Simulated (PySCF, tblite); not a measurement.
# C₆H₅B: diradical character, part 2 of 4

tblite 0.8.0 and PySCF 2.14.0. Atoms count from 0. The steps go on from the part before.

### 8 Diradical character (C₆H₅B (triplet)): HF/def2-SVP, geometry of multiplicity 1

What the job is given:

```
{"job": {"kind": "bs", "xc": "HF", "basis": "def2-SVP", "rks": true, "grid": 1}, "charge": 0, "high_spin_multiplicity": 3}
B      0.499433    -0.049829     0.009613
C      2.006820    -0.199748     0.038115
C      3.220879    -0.323475     0.058666
C     -0.532397    -0.885630    -0.852839
C     -1.743562    -0.387376    -0.543600
C     -1.653449     0.727895     0.464109
C     -0.382753     0.976531     0.830794
H      4.290922    -0.432576     0.076749
H     -0.365041    -1.698702    -1.560426
H     -2.703912    -0.721384    -0.950384
H     -2.544911     1.249437     0.828307
H     -0.089530     1.743486     1.548841
```

With the program's defaults for keys left out, this is: HF/def2-SVP high-spin, broken-symmetry and restricted single points, gas phase.

The log of the run:

```text
high-spin state, multiplicity 3
final grid: 105320 points
cycle   1  E = -254.3574469522  dE =  1.659e+00  |g| = 3.498e-01  |ddm| = 2.691e+00
cycle   2  E = -254.4518937603  dE = -9.445e-02  |g| = 1.396e-01  |ddm| = 6.596e-01
cycle   3  E = -254.4634016775  dE = -1.151e-02  |g| = 6.624e-02  |ddm| = 2.506e-01
cycle   4  E = -254.4667158278  dE = -3.314e-03  |g| = 2.037e-02  |ddm| = 1.060e-01
cycle   5  E = -254.4671576307  dE = -4.418e-04  |g| = 1.077e-02  |ddm| = 2.797e-02
cycle   6  E = -254.4675048984  dE = -3.473e-04  |g| = 7.657e-03  |ddm| = 2.796e-02
cycle   7  E = -254.4678089669  dE = -3.041e-04  |g| = 5.234e-03  |ddm| = 3.311e-02
cycle   8  E = -254.4679771990  dE = -1.682e-04  |g| = 4.089e-03  |ddm| = 2.604e-02
cycle   9  E = -254.4680708482  dE = -9.365e-05  |g| = 3.602e-03  |ddm| = 1.642e-02
cycle  10  E = -254.4681759398  dE = -1.051e-04  |g| = 3.176e-03  |ddm| = 2.007e-02
cycle  11  E = -254.4683243808  dE = -1.484e-04  |g| = 2.349e-03  |ddm| = 3.563e-02
cycle  12  E = -254.4684296532  dE = -1.053e-04  |g| = 1.238e-03  |ddm| = 4.496e-02
cycle  13  E = -254.4684431440  dE = -1.349e-05  |g| = 7.577e-04  |ddm| = 1.169e-02
cycle  14  E = -254.4684492036  dE = -6.060e-06  |g| = 4.492e-04  |ddm| = 1.136e-02
cycle  15  E = -254.4684500188  dE = -8.153e-07  |g| = 3.122e-04  |ddm| = 1.711e-03
cycle  16  E = -254.4684506678  dE = -6.489e-07  |g| = 1.827e-04  |ddm| = 2.701e-03
cycle  17  E = -254.4684508424  dE = -1.746e-07  |g| = 7.830e-05  |ddm| = 1.243e-03
cycle  18  E = -254.4684508720  dE = -2.964e-08  |g| = 4.086e-05  |ddm| = 5.577e-04
cycle  19  E = -254.4684508801  dE = -8.120e-09  |g| = 2.570e-05  |ddm| = 2.200e-04
converged SCF energy = -254.4684508801

broken-symmetry state, M_S = 0, start: spins of the second site flipped
final grid: 48624 points
cycle   1  E = -254.4963288060  dE = -5.218e-02  |g| = 9.295e-02  |ddm| = 3.029e-01
cycle   2  E = -254.5165769207  dE = -2.025e-02  |g| = 5.411e-02  |ddm| = 1.830e-01
cycle   3  E = -254.5261840214  dE = -9.607e-03  |g| = 2.272e-02  |ddm| = 1.703e-01
cycle   4  E = -254.5272678053  dE = -1.084e-03  |g| = 1.037e-02  |ddm| = 6.799e-02
cycle   5  E = -254.5273898351  dE = -1.220e-04  |g| = 5.056e-03  |ddm| = 1.939e-02
cycle   6  E = -254.5274453262  dE = -5.549e-05  |g| = 2.552e-03  |ddm| = 1.411e-02
cycle   7  E = -254.5274697701  dE = -2.444e-05  |g| = 1.323e-03  |ddm| = 9.983e-03
cycle   8  E = -254.5274770472  dE = -7.277e-06  |g| = 7.695e-04  |ddm| = 4.609e-03
cycle   9  E = -254.5274805773  dE = -3.530e-06  |g| = 4.305e-04  |ddm| = 4.142e-03
cycle  10  E = -254.5274816426  dE = -1.065e-06  |g| = 1.523e-04  |ddm| = 2.750e-03
cycle  11  E = -254.5274817456  dE = -1.030e-07  |g| = 6.975e-05  |ddm| = 8.188e-04
cycle  12  E = -254.5274817642  dE = -1.861e-08  |g| = 2.961e-05  |ddm| = 3.596e-04
cycle  13  E = -254.5274817668  dE = -2.555e-09  |g| = 1.511e-05  |ddm| = 9.085e-05
converged SCF energy = -254.5274817668

<S^2> high spin = 2.1078, broken symmetry = 0.6972
E(HS) - E(BS) = 12955.78 cm-1
J_noodleman = -12955.78 cm-1
J_unprojected = -6477.89 cm-1
J_yamaguchi = -9184.91 cm-1

restricted closed-shell singlet
final grid: 48624 points
cycle   1  E = -254.5122540009  dE = -2.181e-02  |g| = 8.478e-02  |ddm| = 3.745e-01
cycle   2  E = -254.5158083681  dE = -3.554e-03  |g| = 3.731e-02  |ddm| = 1.509e-01
cycle   3  E = -254.5164937162  dE = -6.853e-04  |g| = 1.508e-02  |ddm| = 4.756e-02
cycle   4  E = -254.5167161510  dE = -2.224e-04  |g| = 7.477e-03  |ddm| = 4.134e-02
cycle   5  E = -254.5167474756  dE = -3.132e-05  |g| = 1.626e-03  |ddm| = 1.391e-02
cycle   6  E = -254.5167493262  dE = -1.851e-06  |g| = 6.428e-04  |ddm| = 3.336e-03
cycle   7  E = -254.5167499249  dE = -5.986e-07  |g| = 2.781e-04  |ddm| = 1.890e-03
cycle   8  E = -254.5167500613  dE = -1.364e-07  |g| = 1.563e-04  |ddm| = 8.801e-04
cycle   9  E = -254.5167500917  dE = -3.039e-08  |g| = 6.110e-05  |ddm| = 3.800e-04
cycle  10  E = -254.5167500997  dE = -8.018e-09  |g| = 2.674e-05  |ddm| = 2.500e-04
converged SCF energy = -254.5167500997
```

It took 4.6 s on 1 thread of Intel Xeon at 2.50GHz, shared host; peak memory 0.52 GiB.

In short:

```
                                                                           quantity           value
                                                                      J (Yamaguchi)      -9185 cm⁻¹
                                                      low less high spin, projected  -55.4 kcal/mol
closed shell less high spin (no spin gap: the broken-symmetry state lies far lower)  -30.3 kcal/mol
```

### 9 Diradical character (C6H5B (triplet)): LC-wPBE/def2-SVP, geometry of multiplicity 1

Settings changed since step 8:

```diff
@@ -1,2 +1,2 @@
-{"job": {"kind": "bs", "xc": "HF", "basis": "def2-SVP", "rks": true, "grid": 1}, "charge": 0, "high_spin_multiplicity": 3}
+{"job": {"kind": "bs", "xc": "LC-wPBE", "basis": "def2-SVP", "rks": true, "grid": 1}, "charge": 0, "high_spin_multiplicity": 3}
 B      0.499433    -0.049829     0.009613
```

Method: LC-wPBE/def2-SVP high-spin, broken-symmetry and restricted single points, gas phase.

The log of the run:

```text
high-spin state, multiplicity 3
final grid: 48624 points
cycle   1  E = -255.9308608968  dE = -2.678e-02  |g| = 4.850e-02  |ddm| = 5.196e-01
cycle   2  E = -255.9327754214  dE = -1.915e-03  |g| = 2.416e-02  |ddm| = 1.058e-01
cycle   3  E = -255.9333383189  dE = -5.629e-04  |g| = 1.175e-02  |ddm| = 3.281e-02
cycle   4  E = -255.9337290216  dE = -3.907e-04  |g| = 8.206e-03  |ddm| = 2.918e-02
cycle   5  E = -255.9339761939  dE = -2.472e-04  |g| = 6.090e-03  |ddm| = 2.364e-02
cycle   6  E = -255.9342001815  dE = -2.240e-04  |g| = 3.571e-03  |ddm| = 3.491e-02
cycle   7  E = -255.9342485058  dE = -4.832e-05  |g| = 1.380e-03  |ddm| = 1.656e-02
cycle   8  E = -255.9342586130  dE = -1.011e-05  |g| = 6.953e-04  |ddm| = 8.226e-03
cycle   9  E = -255.9342605809  dE = -1.968e-06  |g| = 3.858e-04  |ddm| = 3.225e-03
cycle  10  E = -255.9342611254  dE = -5.445e-07  |g| = 1.431e-04  |ddm| = 1.761e-03
cycle  11  E = -255.9342612000  dE = -7.461e-08  |g| = 5.446e-05  |ddm| = 7.817e-04
cycle  12  E = -255.9342612097  dE = -9.737e-09  |g| = 2.233e-05  |ddm| = 2.110e-04
converged SCF energy = -255.9342612097

broken-symmetry state, M_S = 0, start: spins of the second site flipped
final grid: 48624 points
cycle   1  E = -255.9617311904  dE = -3.952e-02  |g| = 7.589e-02  |ddm| = 2.702e-01
cycle   2  E = -255.9777753220  dE = -1.604e-02  |g| = 4.069e-02  |ddm| = 1.747e-01
cycle   3  E = -255.9848779413  dE = -7.103e-03  |g| = 3.112e-02  |ddm| = 1.166e-01
cycle   4  E = -255.9890355096  dE = -4.158e-03  |g| = 1.798e-02  |ddm| = 1.158e-01
cycle   5  E = -255.9900305363  dE = -9.950e-04  |g| = 1.452e-02  |ddm| = 3.854e-02
cycle   6  E = -255.9915379979  dE = -1.507e-03  |g| = 1.097e-02  |ddm| = 7.385e-02
cycle   7  E = -255.9928358280  dE = -1.298e-03  |g| = 6.791e-03  |ddm| = 9.570e-02
cycle   8  E = -255.9934676632  dE = -6.318e-04  |g| = 5.066e-03  |ddm| = 7.747e-02
cycle   9  E = -255.9938040965  dE = -3.364e-04  |g| = 3.019e-03  |ddm| = 6.594e-02
cycle  10  E = -255.9939848594  dE = -1.808e-04  |g| = 1.559e-03  |ddm| = 5.937e-02
cycle  11  E = -255.9940732988  dE = -8.844e-05  |g| = 1.279e-03  |ddm| = 5.100e-02
cycle  12  E = -255.9941133056  dE = -4.001e-05  |g| = 6.273e-04  |ddm| = 4.204e-02
cycle  13  E = -255.9941256931  dE = -1.239e-05  |g| = 2.915e-04  |ddm| = 3.058e-02
cycle  14  E = -255.9941267672  dE = -1.074e-06  |g| = 9.927e-05  |ddm| = 7.490e-03
cycle  15  E = -255.9941268924  dE = -1.252e-07  |g| = 6.632e-05  |ddm| = 1.731e-03
cycle  16  E = -255.9941269855  dE = -9.314e-08  |g| = 4.459e-05  |ddm| = 1.580e-03
cycle  17  E = -255.9941270390  dE = -5.345e-08  |g| = 2.842e-05  |ddm| = 2.154e-03
cycle  18  E = -255.9941270423  dE = -3.284e-09  |g| = 1.477e-05  |ddm| = 1.220e-03
converged SCF energy = -255.9941270423

<S^2> high spin = 2.0140, broken symmetry = 0.0000
E(HS) - E(BS) = 13139.03 cm-1
J_noodleman = -13139.03 cm-1
J_unprojected = -6569.52 cm-1
J_yamaguchi = -6523.93 cm-1

restricted closed-shell singlet
final grid: 48624 points
cycle   1  E = -255.9898614203  dE = -1.216e-02  |g| = 1.113e-01  |ddm| = 3.784e-01
cycle   2  E = -255.9925069541  dE = -2.646e-03  |g| = 7.368e-02  |ddm| = 1.887e-01
cycle   3  E = -255.9939289837  dE = -1.422e-03  |g| = 1.856e-02  |ddm| = 7.010e-02
cycle   4  E = -255.9940633035  dE = -1.343e-04  |g| = 7.858e-03  |ddm| = 2.067e-02
cycle   5  E = -255.9941227750  dE = -5.947e-05  |g| = 3.051e-03  |ddm| = 2.049e-02
cycle   6  E = -255.9941267244  dE = -3.949e-06  |g| = 7.357e-04  |ddm| = 5.729e-03
cycle   7  E = -255.9941269658  dE = -2.414e-07  |g| = 3.208e-04  |ddm| = 1.097e-03
cycle   8  E = -255.9941270284  dE = -6.266e-08  |g| = 4.558e-05  |ddm| = 7.735e-04
cycle   9  E = -255.9941270297  dE = -1.220e-09  |g| = 1.392e-05  |ddm| = 9.179e-05
converged SCF energy = -255.9941270297
```

It took 62 s on 1 thread of Intel Xeon at 2.50GHz, shared host; peak memory 0.58 GiB.

The broken-symmetry state collapsed to a closed shell, so its J has no meaning.

Key values:

```
                   quantity           value
closed shell less high spin  -37.6 kcal/mol
```

### 10 Diradical character (C₆H₅B (triplet)): M06/def2-SVP, geometry of multiplicity 1

Settings changed since step 9:

```diff
@@ -1,2 +1,2 @@
-{"job": {"kind": "bs", "xc": "LC-wPBE", "basis": "def2-SVP", "rks": true, "grid": 1}, "charge": 0, "high_spin_multiplicity": 3}
+{"job": {"kind": "bs", "xc": "M06", "basis": "def2-SVP", "rks": true, "grid": 2}, "charge": 0, "high_spin_multiplicity": 3}
 B      0.499433    -0.049829     0.009613
```

Level: M06/def2-SVP high-spin, broken-symmetry and restricted single points, gas phase.

The log of the run:

```text
high-spin state, multiplicity 3
final grid: 105320 points
cycle   1  E = -255.9305032472  dE = -3.421e-02  |g| = 6.132e-02  |ddm| = 8.925e-01
cycle   2  E = -255.9322143082  dE = -1.711e-03  |g| = 5.195e-02  |ddm| = 1.424e-01
cycle   3  E = -255.9339211489  dE = -1.707e-03  |g| = 1.350e-02  |ddm| = 6.495e-02
cycle   4  E = -255.9342005728  dE = -2.794e-04  |g| = 1.264e-02  |ddm| = 2.884e-02
cycle   5  E = -255.9343962972  dE = -1.957e-04  |g| = 7.017e-03  |ddm| = 2.227e-02
cycle   6  E = -255.9344939420  dE = -9.764e-05  |g| = 4.095e-03  |ddm| = 1.878e-02
cycle   7  E = -255.9345300300  dE = -3.609e-05  |g| = 1.462e-03  |ddm| = 1.249e-02
cycle   8  E = -255.9345355210  dE = -5.491e-06  |g| = 7.279e-04  |ddm| = 6.005e-03
cycle   9  E = -255.9345360669  dE = -5.460e-07  |g| = 2.383e-04  |ddm| = 1.376e-03
cycle  10  E = -255.9345361947  dE = -1.277e-07  |g| = 9.078e-05  |ddm| = 7.048e-04
cycle  11  E = -255.9345362081  dE = -1.345e-08  |g| = 8.875e-05  |ddm| = 3.037e-04
cycle  12  E = -255.9345362132  dE = -5.075e-09  |g| = 3.690e-05  |ddm| = 1.347e-04
converged SCF energy = -255.9345362132

broken-symmetry state, M_S = 0, start: spins of the second site flipped
final grid: 105320 points
cycle   1  E = -255.9750248311  dE = -5.041e-02  |g| = 9.216e-02  |ddm| = 4.822e-01
cycle   2  E = -255.9824664474  dE = -7.442e-03  |g| = 7.909e-02  |ddm| = 2.712e-01
cycle   3  E = -255.9876484059  dE = -5.182e-03  |g| = 2.324e-02  |ddm| = 1.193e-01
cycle   4  E = -255.9891373180  dE = -1.489e-03  |g| = 1.829e-02  |ddm| = 6.370e-02
cycle   5  E = -255.9900770335  dE = -9.397e-04  |g| = 1.312e-02  |ddm| = 4.854e-02
cycle   6  E = -255.9909295213  dE = -8.525e-04  |g| = 9.657e-03  |ddm| = 5.512e-02
cycle   7  E = -255.9920517313  dE = -1.122e-03  |g| = 5.460e-03  |ddm| = 1.180e-01
cycle   8  E = -255.9922511655  dE = -1.994e-04  |g| = 4.122e-03  |ddm| = 4.569e-02
cycle   9  E = -255.9923137854  dE = -6.262e-05  |g| = 1.290e-03  |ddm| = 2.381e-02
cycle  10  E = -255.9923372711  dE = -2.349e-05  |g| = 7.339e-04  |ddm| = 2.113e-02
cycle  11  E = -255.9923396949  dE = -2.424e-06  |g| = 2.790e-04  |ddm| = 6.407e-03
cycle  12  E = -255.9923399613  dE = -2.663e-07  |g| = 1.546e-04  |ddm| = 1.965e-03
cycle  13  E = -255.9923400029  dE = -4.164e-08  |g| = 4.544e-05  |ddm| = 5.644e-04
cycle  14  E = -255.9923400160  dE = -1.312e-08  |g| = 3.359e-05  |ddm| = 4.284e-04
cycle  15  E = -255.9923400186  dE = -2.601e-09  |g| = 1.109e-05  |ddm| = 1.580e-04
converged SCF energy = -255.9923400186

<S^2> high spin = 2.0101, broken symmetry = 0.0000
E(HS) - E(BS) = 12686.47 cm-1
J_noodleman = -12686.47 cm-1
J_unprojected = -6343.23 cm-1
J_yamaguchi = -6311.29 cm-1

restricted closed-shell singlet
final grid: 105320 points
cycle   1  E = -255.9825365775  dE = -2.353e-03  |g| = 1.865e-01  |ddm| = 4.884e-01
cycle   2  E = -255.9813444342  dE =  1.192e-03  |g| = 2.003e-01  |ddm| = 4.107e-01
cycle   3  E = -255.9921525586  dE = -1.081e-02  |g| = 2.549e-02  |ddm| = 2.083e-01
cycle   4  E = -255.9923260923  dE = -1.735e-04  |g| = 7.031e-03  |ddm| = 3.324e-02
cycle   5  E = -255.9923390001  dE = -1.291e-05  |g| = 1.687e-03  |ddm| = 7.935e-03
cycle   6  E = -255.9923395008  dE = -5.007e-07  |g| = 1.327e-03  |ddm| = 2.479e-03
cycle   7  E = -255.9923399772  dE = -4.765e-07  |g| = 3.121e-04  |ddm| = 1.322e-03
cycle   8  E = -255.9923400155  dE = -3.823e-08  |g| = 8.662e-05  |ddm| = 4.227e-04
cycle   9  E = -255.9923400190  dE = -3.526e-09  |g| = 2.188e-05  |ddm| = 1.468e-04
converged SCF energy = -255.9923400190
```

It took 92 s on 1 thread of Intel Xeon at 2.50GHz, shared host; peak memory 0.6 GiB.

The broken-symmetry state collapsed to a closed shell, so its J has no meaning.

Key values:

```
                   quantity           value
closed shell less high spin  -36.3 kcal/mol
```

### 11 Diradical character (C₆H₅B (triplet)): CASSCF and SC-NEVPT2/def2-SVP (2,2), geometry of multiplicity 1

Settings changed since step 10:

```diff
@@ -1,2 +1,2 @@
-{"job": {"kind": "bs", "xc": "M06", "basis": "def2-SVP", "rks": true, "grid": 2}, "charge": 0, "high_spin_multiplicity": 3}
+{"job": {"kind": "cas", "basis": "def2-SVP", "active": "magnetic", "max": 6, "thr": 0.005, "orbitals": "low", "conv": 0.003, "xc": "BHandHLYP"}, "charge": 0, "high_spin_multiplicity": 3}
 B      0.499433    -0.049829     0.009613
```

Method: CASSCF and SC-NEVPT2/def2-SVP spin states, gas phase.

The log of the run:

```text
start orbitals: natural orbitals of the high-spin BHandHLYP determinant (converged)
active space: 2 electrons in 2 orbitals, 22 closed; orbitals optimised for multiplicities 1
macro   0  E = -254.4918585309  dE =  0.000e+00  |g| = 6.389e-01
macro   1  E = -254.5231136632  dE = -3.126e-02  |g| = 1.804e-01
macro   2  E = -254.5270758463  dE = -3.962e-03  |g| = 5.823e-02
macro   3  E = -254.5274886783  dE = -4.128e-04  |g| = 2.310e-02
macro   4  E = -254.5275948295  dE = -1.062e-04  |g| = 1.382e-02
macro   5  E = -254.5276106002  dE = -1.577e-05  |g| = 5.559e-03
macro   6  E = -254.5276154000  dE = -4.800e-06  |g| = 1.942e-03
CASSCF converged, mean energy = -254.5276154000
2S+1 = 3  root 0  E(CAS) = -254.38299621  E(NEVPT2) = -255.26592350  occupations 1.000 1.000
2S+1 = 1  root 0  E(CAS) = -254.52761540  E(NEVPT2) = -255.35953226  occupations 1.948 0.052
2S+1 = 1  root 1  E(CAS) = -254.24106651  E(NEVPT2) = -255.25192489  occupations 1.000 1.000
2S+1 = 1  root 2  E(CAS) = -254.08152352  E(NEVPT2) = -255.26502232  occupations 1.948 0.052
D(spin-spin) = 0.1100 cm-1, E/D = 0.245
D(spin-orbit) = 0.0000 cm-1, D(total) = 0.1100 cm-1, E/D = 0.245
```

Wall time 26 s (1 thread of Intel Xeon at 2.50GHz, shared host); peak memory 0.6 GiB.

J and the spin gap of this run are not to be taken as properties: the orbitals were optimised for multiplicity 1 alone, so the other state lies too high.

### 12 Diradical character (C6H5B (triplet)): HF/def2-SVP, other SCF options, geometry of multiplicity 1

Settings changed since step 11:

```diff
@@ -1,2 +1,2 @@
-{"job": {"kind": "cas", "basis": "def2-SVP", "active": "magnetic", "max": 6, "thr": 0.005, "orbitals": "low", "conv": 0.003, "xc": "BHandHLYP"}, "charge": 0, "high_spin_multiplicity": 3}
+{"job": {"kind": "bs", "xc": "HF", "basis": "def2-SVP", "rks": true, "grid": 1, "scf": {"guess": "huckel", "max_cycle": 53}}, "charge": 0, "high_spin_multiplicity": 3}
 B      0.499433    -0.049829     0.009613
```

Level: HF/def2-SVP high-spin, broken-symmetry and restricted single points, gas phase.

The log of the run:

```text
high-spin state, multiplicity 3
final grid: 48624 points
cycle   1  E = -254.0987313793  dE = -2.404e+00  |g| = 6.160e-01  |ddm| = 2.559e+00
cycle   2  E = -254.2996070685  dE = -2.009e-01  |g| = 2.836e-01  |ddm| = 1.061e+00
cycle   3  E = -254.3453555084  dE = -4.575e-02  |g| = 7.827e-02  |ddm| = 3.006e-01
cycle   4  E = -254.3526639055  dE = -7.308e-03  |g| = 4.528e-02  |ddm| = 1.322e-01
cycle   5  E = -254.3562166142  dE = -3.553e-03  |g| = 2.770e-02  |ddm| = 7.712e-02
cycle   6  E = -254.3591775629  dE = -2.961e-03  |g| = 2.317e-02  |ddm| = 8.045e-02
cycle   7  E = -254.3621083407  dE = -2.931e-03  |g| = 1.972e-02  |ddm| = 9.182e-02
cycle   8  E = -254.3656375090  dE = -3.529e-03  |g| = 1.606e-02  |ddm| = 1.252e-01
cycle   9  E = -254.3686580961  dE = -3.021e-03  |g| = 1.506e-02  |ddm| = 1.242e-01
cycle  10  E = -254.3692494139  dE = -5.913e-04  |g| = 1.418e-02  |ddm| = 2.456e-02
[... 33 cycles left out ...]
cycle  44  E = -254.3665197871  dE =  1.185e-03  |g| = 1.701e-02  |ddm| = 6.169e-02
cycle  45  E = -254.3667244254  dE = -2.046e-04  |g| = 1.965e-02  |ddm| = 5.277e-02
cycle  46  E = -254.3671885491  dE = -4.641e-04  |g| = 1.776e-02  |ddm| = 2.477e-02
cycle  47  E = -254.3656424925  dE =  1.546e-03  |g| = 2.230e-02  |ddm| = 8.048e-02
cycle  48  E = -254.3672720032  dE = -1.630e-03  |g| = 1.607e-02  |ddm| = 8.339e-02
cycle  49  E = -254.3687906165  dE = -1.519e-03  |g| = 1.516e-02  |ddm| = 7.418e-02
cycle  50  E = -254.3730394292  dE = -4.249e-03  |g| = 1.831e-02  |ddm| = 1.827e-01
cycle  51  E = -254.3668895611  dE =  6.150e-03  |g| = 2.000e-02  |ddm| = 2.674e-01
cycle  52  E = -254.3670540499  dE = -1.645e-04  |g| = 1.949e-02  |ddm| = 8.771e-03
cycle  53  E = -254.3666260649  dE =  4.280e-04  |g| = 1.970e-02  |ddm| = 2.478e-02
SCF not converged, last energy = -254.3666260649

broken-symmetry state, M_S = 0, start: spins of the second site flipped
final grid: 48624 points
cycle   1  E = -254.3544440840  dE = -1.976e-02  |g| = 5.454e-02  |ddm| = 2.083e-01
cycle   2  E = -254.3605347880  dE = -6.091e-03  |g| = 3.608e-02  |ddm| = 1.031e-01
cycle   3  E = -254.3663022819  dE = -5.767e-03  |g| = 2.941e-02  |ddm| = 1.167e-01
cycle   4  E = -254.3702207984  dE = -3.919e-03  |g| = 3.175e-02  |ddm| = 7.612e-02
cycle   5  E = -254.3694676609  dE =  7.531e-04  |g| = 3.041e-02  |ddm| = 1.539e-02
cycle   6  E = -254.3700701011  dE = -6.024e-04  |g| = 2.352e-02  |ddm| = 1.131e-01
cycle   7  E = -254.3720308215  dE = -1.961e-03  |g| = 2.215e-02  |ddm| = 5.611e-02
cycle   8  E = -254.3746612102  dE = -2.630e-03  |g| = 2.204e-02  |ddm| = 6.833e-02
cycle   9  E = -254.3755247169  dE = -8.635e-04  |g| = 2.181e-02  |ddm| = 2.244e-02
cycle  10  E = -254.3823016245  dE = -6.777e-03  |g| = 1.794e-02  |ddm| = 1.893e-01
[... 12 cycles left out ...]
cycle  23  E = -254.3879529354  dE =  1.932e-07  |g| = 3.559e-04  |ddm| = 2.951e-03
cycle  24  E = -254.3879530276  dE = -9.227e-08  |g| = 2.151e-04  |ddm| = 1.760e-03
cycle  25  E = -254.3879530551  dE = -2.748e-08  |g| = 1.538e-04  |ddm| = 6.220e-04
cycle  26  E = -254.3879531383  dE = -8.318e-08  |g| = 1.299e-04  |ddm| = 4.568e-04
cycle  27  E = -254.3879531760  dE = -3.773e-08  |g| = 1.029e-04  |ddm| = 4.464e-04
cycle  28  E = -254.3879532286  dE = -5.261e-08  |g| = 8.653e-05  |ddm| = 5.846e-04
cycle  29  E = -254.3879532489  dE = -2.026e-08  |g| = 8.728e-05  |ddm| = 2.280e-04
cycle  30  E = -254.3879532596  dE = -1.072e-08  |g| = 9.069e-05  |ddm| = 7.613e-05
cycle  31  E = -254.3879532271  dE =  3.246e-08  |g| = 7.509e-05  |ddm| = 2.543e-04
cycle  32  E = -254.3879532310  dE = -3.895e-09  |g| = 5.836e-05  |ddm| = 2.356e-04
converged SCF energy = -254.3879532310

<S^2> high spin = 2.2892, broken symmetry = 1.1815
E(HS) - E(BS) = 4680.77 cm-1
J_noodleman = -4680.77 cm-1
J_unprojected = -2340.39 cm-1
J_yamaguchi = -4225.66 cm-1

restricted closed-shell singlet
final grid: 48624 points
cycle   1  E = -254.2847271591  dE = -2.391e+00  |g| = 8.750e-01  |ddm| = 3.582e+00
cycle   2  E = -254.4746727712  dE = -1.899e-01  |g| = 3.868e-01  |ddm| = 1.393e+00
cycle   3  E = -254.5138875952  dE = -3.921e-02  |g| = 7.934e-02  |ddm| = 4.143e-01
cycle   4  E = -254.5162831276  dE = -2.396e-03  |g| = 3.428e-02  |ddm| = 1.147e-01
cycle   5  E = -254.5166772641  dE = -3.941e-04  |g| = 6.788e-03  |ddm| = 4.522e-02
cycle   6  E = -254.5167263187  dE = -4.905e-05  |g| = 3.701e-03  |ddm| = 1.543e-02
cycle   7  E = -254.5167415957  dE = -1.528e-05  |g| = 2.036e-03  |ddm| = 7.721e-03
cycle   8  E = -254.5167478489  dE = -6.253e-06  |g| = 1.124e-03  |ddm| = 5.675e-03
cycle   9  E = -254.5167498039  dE = -1.955e-06  |g| = 3.930e-04  |ddm| = 3.363e-03
cycle  10  E = -254.5167500788  dE = -2.748e-07  |g| = 1.401e-04  |ddm| = 1.540e-03
cycle  11  E = -254.5167500993  dE = -2.054e-08  |g| = 3.479e-05  |ddm| = 4.986e-04
cycle  12  E = -254.5167501003  dE = -9.626e-10  |g| = 1.403e-05  |ddm| = 9.275e-05
converged SCF energy = -254.5167501003
```

Wall time 23 s (1 thread of Intel Xeon at 2.50GHz, shared host); peak memory 0.6 GiB.

Diagnosis: the SCF of the high-spin state did not converge, so J is no result here.

(Part 2 of 4 ends here.)
